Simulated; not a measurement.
# 10 H2O + 1 CO2 in a periodic box: molecular dynamics

The plan is to see how the packed molecules move, order and perhaps react. The start is relaxed first. Runs: 300 steps of 0.5 fs under a Langevin thermostat at 400 K; 400 steps of 0.5 fs at constant energy, with velocities drawn for 400 K. The molecules were packed at random to 1.017 g/cm³.

All numbers below are computed with an electronic-structure code (DFT PBE+D3(BJ), plane waves, PAW, scalar-relativistic, no spin polarisation).

**1. Starting point**

The cell holds 33 atoms (CH20O12): a = 7.153 Å, b = 7.153 Å, c = 7.153 Å, α = 90.00°, β = 90.00°, γ = 90.00°.

Its coordinates follow in the input file.

**2. Relaxing the start**

input.yaml reads:

```yaml
accuracy: low
crystal:
  lattice:
    - [7.15309, 0.0, 0.0]
    - [0.0, 7.15309, 0.0]
    - [0.0, 0.0, 7.15309]
  atoms:
    - { symbol: O, position: [0.2408749, 0.3042755, 0.2847066] }
    - { symbol: H, position: [0.1821783, 0.4262943, 0.2855211] }
    - { symbol: H, position: [0.2127257, 0.2552047, 0.1616853] }
    - { symbol: O, position: [0.3791174, 0.4761499, 0.671102] }
    - { symbol: H, position: [0.3265883, 0.3587342, 0.7133962] }
    - { symbol: H, position: [0.4951546, 0.4868531, 0.7400611] }
    - { symbol: O, position: [0.0166566, 0.6349818, 0.8617831] }
    - { symbol: H, position: [-0.0013492, 0.7402317, 0.7785197] }
    - { symbol: H, position: [0.0481425, 0.5326492, 0.7788903] }
    - { symbol: O, position: [0.6881582, 0.960711, 0.5839099] }
    - { symbol: H, position: [0.5590748, 0.9589294, 0.6247614] }
    - { symbol: H, position: [0.7586933, 0.9378888, 0.697217] }
    - { symbol: O, position: [0.819258, 0.855907, 0.301396] }
    - { symbol: H, position: [0.7530601, 0.7534346, 0.2426441] }
    - { symbol: H, position: [0.9295094, 0.7976867, 0.3542122] }
    - { symbol: O, position: [0.916134, 0.2207607, 0.2102566] }
    - { symbol: H, position: [0.9459037, 0.3296795, 0.2849896] }
    - { symbol: H, position: [0.8907964, 0.2713653, 0.0872455] }
    - { symbol: O, position: [0.5483402, 0.5288497, 0.0872106] }
    - { symbol: H, position: [0.5419709, 0.6634101, 0.0735185] }
    - { symbol: H, position: [0.6329318, 0.4898895, -0.0110793] }
    - { symbol: O, position: [0.2057385, 0.0395362, 0.6688802] }
    - { symbol: H, position: [0.201123, 0.1697794, 0.6321384] }
    - { symbol: H, position: [0.1456866, -0.0255442, 0.5664457] }
    - { symbol: O, position: [0.40449, 0.9676544, 0.3085507] }
    - { symbol: H, position: [0.433106, 1.0867037, 0.2507325] }
    - { symbol: H, position: [0.4092286, 0.8794259, 0.2059454] }
    - { symbol: O, position: [0.8402056, 0.2879657, 0.6903486] }
    - { symbol: H, position: [0.8951796, 0.3982544, 0.6342345] }
    - { symbol: H, position: [0.7946448, 0.2166711, 0.5846328] }
    - { symbol: C, position: [0.9344861, 0.9298425, 0.0216835] }
    - { symbol: O, position: [1.069047, 1.00464, 0.0804189] }
    - { symbol: O, position: [0.7999252, 0.855045, -0.0370519] }
basis:
  ecutwfc: 420.0
kpoints:
  mp_grid: { grid: [1, 1, 1] }
hamiltonian:
  xc: pbe
  dispersion: d3bj
scf:
  occupations: { method: fermi_dirac, width: 0.05 }
  lower_state_search: "off"
relax:
  f_tol: 0.3
  max_steps: 15
  adjacent_minimum: "off"
output:
  write_density: true
  write_potential: true
  elf: true
  volumetric_format: npy
```

Command:

```bash
$ dft run input.yaml --threads 1 --pin off --max-ram 3072MiB --backend cpu --events-out ev --progress --plain --runs-dir out
```

Output (excerpt; [...] marks lines left out):

```text
Warning: RAYON_NUM_THREADS=1 ignored (pool sized by the plan → 1); use --threads N
[...]
Pseudopotentials: kind: paw
Pseudopotential: O, paw, valence charge 6, recommended cutoff 420 eV (normal), O.paw
Pseudopotential: H, paw, valence charge 1, recommended cutoff 420 eV (normal), H.paw
Pseudopotential: C, paw, valence charge 4, recommended cutoff 420 eV (normal), C.paw
Functional definition: PBE
[...]
Crystal: 33 atoms, lattice volume = 366.000 Å³
Basis set: ecut = 420 eV, 7123 PW (Γ), exchange–correlation on 96×96×96 points (8 copies of the dense FFT grid, shifted against one another)
Bands: 81, of which v1, the nominal top of the filled ones, is band 48 counted from 1 (47 counted from 0)
Symmetry: 1 space group operations
Space group: P1 (ITA 1), of the structure as read, at distance tolerance 7.2e-5 Å
k-points: 1
[...]
SCF iter   1: F=—  HF=-7375.619811 eV  |F-HF|=—  |Δ(HF+E_count)|=         —  Δρ=4.87e-3  dr2=9.74e-2  ethr=1.77e-3  ⟨swp⟩=6.0  Hψ=370  notcnv=0  defer=3
[...]
relax step   1: F+E_penalty+E_count = -7375.57409806 eV  Δ(F+E_penalty+E_count) = +0.000e0 eV  max|allowed force component| = 2.380e0 eV/Å  Δτ_max = 0.0000 Å  (6 SCF iters, dr2 threshold 1.00e-4 eV, accepted)
[...]
relax step   7: F+E_penalty+E_count = -7380.42782793 eV  Δ(F+E_penalty+E_count) = -4.122e-1 eV  max|allowed force component| = 1.398e0 eV/Å  Δτ_max = 0.1968 Å  (7 SCF iters, dr2 threshold 1.00e-4 eV, accepted)
[...]
relax step   8: F+E_penalty+E_count = -7380.81521437 eV  Δ(F+E_penalty+E_count) = -3.874e-1 eV  max|allowed force component| = 1.397e0 eV/Å  Δτ_max = 0.2000 Å  (7 SCF iters, dr2 threshold 1.00e-4 eV, accepted)
```

**3. The output, continued: start relaxed**

Output, continued:

```text
preconditioner: auto → Resta (q_TF=auto, 2.183 Å⁻¹)  ε∞=2.2  [insulator: Δε(μ)=4.502 eV  Ē_g=17.322 eV  σ=0.050 eV  W_gap=1.00  n_scr=80 (ndim 8)  ℏωp=19.0 eV  f_vac=0.285  D(μ)=0.00/eV (n_scr^D=0)  ε∞_Penn≈2.2]
relax step   9: F+E_penalty+E_count = -7381.21040592 eV  Δ(F+E_penalty+E_count) = -3.952e-1 eV  max|allowed force component| = 1.444e0 eV/Å  Δτ_max = 0.1914 Å  (7 SCF iters, dr2 threshold 1.00e-4 eV, accepted)
preconditioner: auto → Resta (q_TF=auto, 2.183 Å⁻¹)  ε∞=2.2  [insulator: Δε(μ)=4.679 eV  Ē_g=17.402 eV  σ=0.050 eV  W_gap=1.00  n_scr=80 (ndim 8)  ℏωp=19.0 eV  f_vac=0.292  D(μ)=0.00/eV (n_scr^D=0)  ε∞_Penn≈2.2]
  Residual-converged pass: ⟨swp⟩=1.0  Hψ=85  notcnv=0  max |occ|·‖R‖ = 6.7e-9 eV (tolerance 1.0e-8 eV)  dr2=5.87e-6  dr2_onsite=1.23e-7  max |Δocc| = 0.0e0
relax step  10: F+E_penalty+E_count = -7381.55098089 eV  Δ(F+E_penalty+E_count) = -3.406e-1 eV  max|allowed force component| = 1.249e0 eV/Å  Δτ_max = 0.2000 Å  (7 SCF iters, dr2 threshold 1.00e-4 eV, accepted)
preconditioner: auto → Resta (q_TF=auto, 2.183 Å⁻¹)  ε∞=2.2  [insulator: Δε(μ)=4.733 eV  Ē_g=17.489 eV  σ=0.050 eV  W_gap=1.00  n_scr=80 (ndim 8)  ℏωp=19.0 eV  f_vac=0.296  D(μ)=0.00/eV (n_scr^D=0)  ε∞_Penn≈2.2]
relax step  11: F+E_penalty+E_count = -7381.84047952 eV  Δ(F+E_penalty+E_count) = -2.895e-1 eV  max|allowed force component| = 1.627e0 eV/Å  Δτ_max = 0.1948 Å  (7 SCF iters, dr2 threshold 1.00e-4 eV, accepted)
preconditioner: auto → Resta (q_TF=auto, 2.183 Å⁻¹)  ε∞=2.2  [insulator: Δε(μ)=4.896 eV  Ē_g=17.619 eV  σ=0.050 eV  W_gap=1.00  n_scr=80 (ndim 8)  ℏωp=19.0 eV  f_vac=0.309  D(μ)=0.00/eV (n_scr^D=0)  ε∞_Penn≈2.2]
relax step  12: F+E_penalty+E_count = -7382.16562150 eV  Δ(F+E_penalty+E_count) = -3.251e-1 eV  max|allowed force component| = 8.913e-1 eV/Å  Δτ_max = 0.2000 Å  (7 SCF iters, dr2 threshold 1.00e-4 eV, accepted)
preconditioner: auto → Resta (q_TF=auto, 2.183 Å⁻¹)  ε∞=2.2  [insulator: Δε(μ)=4.942 eV  Ē_g=17.667 eV  σ=0.050 eV  W_gap=1.00  n_scr=80 (ndim 8)  ℏωp=19.0 eV  f_vac=0.312  D(μ)=0.00/eV (n_scr^D=0)  ε∞_Penn≈2.2]
relax step  13: F+E_penalty+E_count = -7382.33790970 eV  Δ(F+E_penalty+E_count) = -1.723e-1 eV  max|allowed force component| = 4.164e-1 eV/Å  Δτ_max = 0.2000 Å  (6 SCF iters, dr2 threshold 1.00e-4 eV, accepted)
preconditioner: auto → Resta (q_TF=auto, 2.183 Å⁻¹)  ε∞=2.2  [insulator: Δε(μ)=4.883 eV  Ē_g=17.667 eV  σ=0.050 eV  W_gap=1.00  n_scr=80 (ndim 8)  ℏωp=19.0 eV  f_vac=0.312  D(μ)=0.00/eV (n_scr^D=0)  ε∞_Penn≈2.2]
relax step  14: F+E_penalty+E_count = -7382.41820761 eV  Δ(F+E_penalty+E_count) = -8.030e-2 eV  max|allowed force component| = 2.330e-1 eV/Å  Δτ_max = 0.2000 Å  (9 SCF iters, accepted)
NSCF: frozen V_eff on 1 k-points
the band table was solved once a step of the walk had ended and its energy, with any forces and stress, was formed, with the checks that follow a solve (486 applications of the Hamiltonian). They found nothing against the state; the energy, forces and stress were not computed again (output.eigenvalues in the input reference)
Free energy (F): -7382.418208 eV
Harris-Foulkes:  -7382.418208 eV  (|F-HF|=3.69e-10)
Internal energy: -7382.418208 eV  (E = F + TS)
E sigma→0 (E₀):  -7382.418208 eV
Fermi energy:    -0.403470 eV
--- Per-component energies (eV) ---
  E_band       = -960.358904
  E_kinetic    = 2462.209862
  E_local      = -7857.958371  (includes V_loc(G=0)·N_el)
  E_nonlocal   = 640.487663
  E_hartree    = 2827.820803
  E_xc         = -1101.029404
  E_vxc        = -1404.421074  (∫ρ·V_xc dr)
  E_paw        = -2013.440047  (= ΣΔE_a)
  E_vpaw       = -456.327082  (= ΣTr[D̂ρ^β])
  E_aug_tail   = 0.006410  (compensation charges beyond the density's cutoff)
  E_ewald      = -2339.388883
  E_disp       = -1.126240  (pairwise vdW)
  E_smearing   = -0.000000  (= −TS)
  E_closure    = -0.000000  (closes the sum)
  Σ components = -7382.418208   (vs F -7382.418208, Δ=0.00e0)
--- Forces (eV/Å), atoms counted from 1 ---
  atom   1  O     -0.03252136    -0.02726436    -0.19229003
  atom   2  H     -0.03888148    -0.02064000     0.01836737
  atom   3  H      0.06449873     0.04154609     0.15759559
  atom   4  O      0.03756747    -0.06897062     0.10977498
  atom   5  H     -0.00722584     0.06564245    -0.02244084
  atom   6  H     -0.05289305     0.00001057    -0.09705451
  atom   7  O      0.04341953     0.09851756    -0.06695512
  atom   8  H     -0.04266001    -0.06790482    -0.00241951
  atom   9  H      0.01497176    -0.02489547    -0.02649087
  atom  10  O     -0.12164709    -0.09355862     0.02887805
  atom  11  H      0.08883812     0.05181140     0.04458593
  atom  12  H      0.00270126     0.06577549    -0.13667923
  atom  13  O     -0.19352722    -0.06195404     0.22891693
[...]
  atom  14  H      0.23304375    -0.01028633    -0.06073508
  atom  15  H      0.01074861     0.01185923    -0.09291877
  atom  16  O      0.11904966     0.06503010     0.06179312
  atom  17  H     -0.10578639    -0.01293690    -0.03536953
  atom  18  H     -0.03278514     0.00084220     0.00790574
  atom  19  O     -0.00666398     0.07558790     0.02057507
  atom  20  H     -0.02802121    -0.02142551     0.00437060
  atom  21  H     -0.00312532    -0.04095684    -0.03785003
  atom  22  O     -0.02156931    -0.02547510     0.02309149
  atom  23  H      0.02877107    -0.01262866     0.01645186
  atom  24  H     -0.00180386     0.02218892     0.02024158
  atom  25  O     -0.01291508    -0.03752783    -0.02760227
  atom  26  H     -0.01035210     0.01392337    -0.01013169
  atom  27  H      0.04814138     0.04801376     0.07656329
  atom  28  O      0.00047009     0.02760567    -0.03253650
  atom  29  H      0.02435011    -0.02717233     0.03041595
  atom  30  H      0.02573964    -0.00021542    -0.00084763
  atom  31  C     -0.06945540     0.00373967    -0.08155330
  atom  32  O      0.01695381    -0.01189796     0.03204527
  atom  33  O      0.02256230    -0.02635824     0.04230008
  max |Σ_I F_I| component: 2.53e-5 eV/Å
--- Band table (eV) ---
  k-point 0: bands = ["-24.9629", "-23.9910", "-21.6501", "-21.4210", "-21.3763", "-20.9827", "-20.9763", "-20.8893", "-20.8667", "-20.5760", "-20.4570", "-20.3585", "-10.1074", "-9.5251", "-9.2922", "-9.1853", "-9.1320", "-9.0441", "-8.9573", "-8.7584", "-8.6697", "-8.5628", "-8.5369", "-8.5349", "-8.4304", "-8.3388", "-6.5639", "-6.2797", "-6.0495", "-5.6477", "-5.3827", "-5.3056", "-5.1962", "-4.9657", "-4.9363", "-4.8732", "-4.6241", "-4.3487", "-3.5588", "-3.5425", "-3.4748", "-3.3645", "-3.3158", "-3.2148", "-3.1033", "-3.0594", "-2.9694", "-2.8196", "2.0097", "3.5315", "3.6783", "4.8386", "4.9445", "5.0443", "5.2863", "5.7204", "5.8643", "6.6292", "6.8760", "7.0511", "7.2855", "7.3148", "7.7014", "7.7646", "8.0269", "8.1494", "8.3500", "8.3983", "8.6233", "8.8070", "9.1628", "9.3182", "9.6356", "9.7964", "9.8693", "9.9122", "10.2539", "10.3269", "10.4847", "10.6949", "10.8305"]
--- Relaxed structure (14 steps of the walk, 14 accepted, 0 SCFs on fresh bases) ---
  F+E_penalty+E_count = -7382.41820761 eV   max|allowed force component| = 2.330e-1 eV/Å
  atoms:
    - { symbol: O, position: [0.24884062557086933, 0.32148348654376546, 0.2293275867654838] }
    - { symbol: H, position: [0.33952479754016074, 0.4109497035918485, 0.1743613364570334] }
    - { symbol: H, position: [0.17177917382601432, 0.2804070223752712, 0.12471409193085554] }
    - { symbol: O, position: [0.3750073986849908, 0.43723494564724297, 0.7050896987831341] }
    - { symbol: H, position: [0.3401524482892879, 0.3046028161542697, 0.7104922900905077] }
    - { symbol: H, position: [0.4319477980775235, 0.46413932356991394, 0.8286066363489594] }
    - { symbol: O, position: [0.06942223792689657, 0.6600065841637278, 0.6652028972982078] }
    - { symbol: H, position: [0.10796550749523283, 0.7910924161067971, 0.6862294446816974] }
    - { symbol: H, position: [0.1857259370012301, 0.5837448014856671, 0.6785215921093126] }
    - { symbol: O, position: [0.6927548007039245, 1.016222416396636, 0.6006085386217376] }
    - { symbol: H, position: [0.585502922119807, 1.0105033987798202, 0.5132220942665295] }
    - { symbol: H, position: [0.6503016504597051, 0.9559266257773982, 0.7149980350516614] }
    - { symbol: O, position: [0.8799386204954107, 0.6361324166036401, 0.3333711658203255] }
    - { symbol: H, position: [0.7533291287913346, 0.6579494704421375, 0.37925216720379196] }
    - { symbol: H, position: [0.9584293920443613, 0.648175227978188, 0.44860146721279787] }
    - { symbol: O, position: [0.8125471602946779, 0.3257896197030022, 0.10701554662145002] }
    - { symbol: H, position: [0.8808999766878641, 0.41861162778089056, 0.1833996685928614] }
    - { symbol: H, position: [0.8630137155231344, 0.326738606334065, -0.022250381077625468] }
    - { symbol: O, position: [0.5154933588133618, 0.5269894796937231, 0.0527363870461878] }
    - { symbol: H, position: [0.5620344782078546, 0.6547158424241702, 0.05035925684441554] }
    - { symbol: H, position: [0.6308627634798428, 0.44674204252955785, 0.07752658947642735] }
    - { symbol: O, position: [0.20369052710575328, 0.045385717190224294, 0.6973992029526365] }
    - { symbol: H, position: [0.09503897700130635, 0.13060495724336713, 0.6916271559617727] }
    - { symbol: H, position: [0.25148588891010853, 0.032948933925883696, 0.5681875244331851] }
    - { symbol: O, position: [0.38774229787562, 1.0074060049463014, 0.36363373335530225] }
    - { symbol: H, position: [0.3466725792986337, 1.1290335432919087, 0.3049342925453347] }
    - { symbol: H, position: [0.3327675970956342, 0.9107212222027, 0.2856246809500629] }
    - { symbol: O, position: [0.9059557644849854, 0.2901843273468608, 0.7391987626598797] }
    - { symbol: H, position: [0.9162765511879885, 0.4138316399018722, 0.6819801924305654] }
    - { symbol: H, position: [0.8075412369398753, 0.21706674047894572, 0.6725843432603211] }
    - { symbol: C, position: [0.9045386618906284, 0.9114688376910014, 0.06022434634241562] }
    - { symbol: O, position: [1.0575585325617023, 0.946087662232794, 0.10396602777026076] }
    - { symbol: O, position: [0.7520383936142816, 0.8809633394664096, 0.008160427192513767] }
```

Run time: 22 s. Hardware: 1 thread of Intel Xeon 6975P-C (Granite Rapids), shared host; peak memory 0.46 GiB.

Step by step:

| step | energy from step 1 (eV/cell) | largest force component (eV/Å) |
| --- | --- | --- |
| 1 | 0.0000 | 2.3798 |
| 2 | -1.7448 | 1.1599 |
| 3 | -2.6529 | 1.5410 |
| 4 | -3.3567 | 2.1189 |
| 5 | -3.9383 | 1.6758 |
| 6 | -4.4416 | 1.1620 |
| 7 | -4.8537 | 1.3985 |
| 8 | -5.2411 | 1.3974 |
| 9 | -5.6363 | 1.4442 |
| 10 | -5.9769 | 1.2492 |
| 11 | -6.2664 | 1.6274 |
| 12 | -6.5915 | 0.8913 |
| 13 | -6.7638 | 0.4164 |
| 14 | -6.8441 | 0.2330 |

Step 1 is the start.

The atom that moved most is O13, by 1.65 Å.

**4. Run 1**

300 steps of 0.5 fs under a Langevin thermostat at 400 K, from the relaxed start.

input.yaml reads:

```yaml
accuracy: low
crystal:
  lattice:
    - [7.15309, 0.0, 0.0]
    - [0.0, 7.15309, 0.0]
    - [0.0, 0.0, 7.15309]
  atoms:
    - { symbol: O, position: [0.24884063, 0.32148349, 0.22932759] }
    - { symbol: H, position: [0.3395248, 0.4109497, 0.17436134] }
    - { symbol: H, position: [0.17177917, 0.28040702, 0.12471409] }
    - { symbol: O, position: [0.3750074, 0.43723495, 0.7050897] }
    - { symbol: H, position: [0.34015245, 0.30460282, 0.71049229] }
    - { symbol: H, position: [0.4319478, 0.46413932, 0.82860664] }
    - { symbol: O, position: [0.06942224, 0.66000658, 0.6652029] }
    - { symbol: H, position: [0.10796551, 0.79109242, 0.68622944] }
    - { symbol: H, position: [0.18572594, 0.5837448, 0.67852159] }
    - { symbol: O, position: [0.6927548, 1.01622242, 0.60060854] }
    - { symbol: H, position: [0.58550292, 1.0105034, 0.51322209] }
    - { symbol: H, position: [0.65030165, 0.95592663, 0.71499804] }
    - { symbol: O, position: [0.87993862, 0.63613242, 0.33337117] }
    - { symbol: H, position: [0.75332913, 0.65794947, 0.37925217] }
    - { symbol: H, position: [0.95842939, 0.64817523, 0.44860147] }
    - { symbol: O, position: [0.81254716, 0.32578962, 0.10701555] }
    - { symbol: H, position: [0.88089998, 0.41861163, 0.18339967] }
    - { symbol: H, position: [0.86301372, 0.32673861, -0.02225038] }
    - { symbol: O, position: [0.51549336, 0.52698948, 0.05273639] }
    - { symbol: H, position: [0.56203448, 0.65471584, 0.05035926] }
    - { symbol: H, position: [0.63086276, 0.44674204, 0.07752659] }
    - { symbol: O, position: [0.20369053, 0.04538572, 0.6973992] }
    - { symbol: H, position: [0.09503898, 0.13060496, 0.69162716] }
    - { symbol: H, position: [0.25148589, 0.03294893, 0.56818752] }
    - { symbol: O, position: [0.3877423, 1.007406, 0.36363373] }
    - { symbol: H, position: [0.34667258, 1.12903354, 0.30493429] }
    - { symbol: H, position: [0.3327676, 0.91072122, 0.28562468] }
    - { symbol: O, position: [0.90595576, 0.29018433, 0.73919876] }
    - { symbol: H, position: [0.91627655, 0.41383164, 0.68198019] }
    - { symbol: H, position: [0.80754124, 0.21706674, 0.67258434] }
    - { symbol: C, position: [0.90453866, 0.91146884, 0.06022435] }
    - { symbol: O, position: [1.05755853, 0.94608766, 0.10396603] }
    - { symbol: O, position: [0.75203839, 0.88096334, 0.00816043] }
basis:
  ecutwfc: 420.0
kpoints:
  mp_grid: { grid: [1, 1, 1] }
hamiltonian:
  xc: pbe
  dispersion: d3bj
scf:
  occupations: { method: fermi_dirac, width: 0.05 }
  lower_state_search: "off"
md:
  timestep: 0.5
  n_steps: 300
  ensemble: nvt_langevin
  temperature: 400.0
  initial_velocities: maxwell_boltzmann
  seed: 504122
  friction: 0.02
```

Command:

```bash
$ dft run input.yaml --threads 1 --pin off --max-ram 3072MiB --backend cpu --events-out ev --progress --plain --runs-dir out
```

Output (excerpt; [...] marks lines left out):

```text
Warning: md: disabling space-group detection — thermal motion breaks the input geometry's symmetry, so no spatial operation reduces the k-mesh or symmetrises the density; time reversal is kept, so that k and −k are solved as one point where they differ and the mesh holds both, and exact [...]
Warning: RAYON_NUM_THREADS=1 ignored (pool sized by the plan → 1); use --threads N
[...]
[... 3 set-up lines as earlier in the session ...]
[...]
Bands: 81, of which v1, the nominal top of the filled ones, is band 48 counted from 1 (47 counted from 0)
[... 1 set-up line as earlier in the session ...]
k-points: 1
[...]
SCF iter   1: F=—  HF=-7382.451093 eV  |F-HF|=—  |Δ(HF+E_count)|=         —  Δρ=3.63e-3  dr2=5.38e-2  ethr=1.77e-3  ⟨swp⟩=6.0  Hψ=366  notcnv=0  defer=10
[...]
md step     0: t =     0.00 fs  T =   387.9 K  F+E_penalty+E_count = -7382.41820759 eV  E_kin = 1.654528 eV  (9 SCF iters)
[...]
md step     6: t =     3.00 fs  T =   292.6 K  F+E_penalty+E_count = -7381.86057229 eV  E_kin = 1.248022 eV  (6 SCF iters)
md step     7: t =     3.50 fs  T =   301.7 K  F+E_penalty+E_count = -7381.90136726 eV  E_kin = 1.286965 eV  (6 SCF iters)
```

**5. The log goes on: dynamics from the start**

Output, continued (excerpt; [...] marks lines left out):

```text
md step     8: t =     4.00 fs  T =   307.1 K  F+E_penalty+E_count = -7381.95176695 eV  E_kin = 1.310097 eV  (7 SCF iters)
[...]
md step    25: t =    12.50 fs  T =   248.4 K  F+E_penalty+E_count = -7381.49231176 eV  E_kin = 1.059409 eV  (6 SCF iters)
[...]
md step    42: t =    21.00 fs  T =   301.1 K  F+E_penalty+E_count = -7381.40854798 eV  E_kin = 1.284266 eV  (6 SCF iters)
[...]
  atom   3  H      0.87006444     0.02935063    -0.20693537
  atom   4  O      0.17734311     0.68534196     1.12095781
  atom   5  H      0.40284180     0.16477494     0.26968783
  atom   6  H     -0.56198770    -0.78152513    -1.12335952
  atom   7  O      1.86340956     1.13239015     1.45554434
  atom   8  H     -0.78221122    -0.76943002    -0.74336063
[...]
--- MD trajectory: 300 steps, t = 0.0 → 150.0 fs ---
  final state: T = 368.2 K   F+E_penalty+E_count = -7380.79302930 eV   E_kin = 1.570558 eV
```

Run time: 4.9 min. Hardware: 1 thread of Intel Xeon 6975P-C (Granite Rapids), shared host; peak memory 0.44 GiB.

(Part 1 of 3 ends here.)
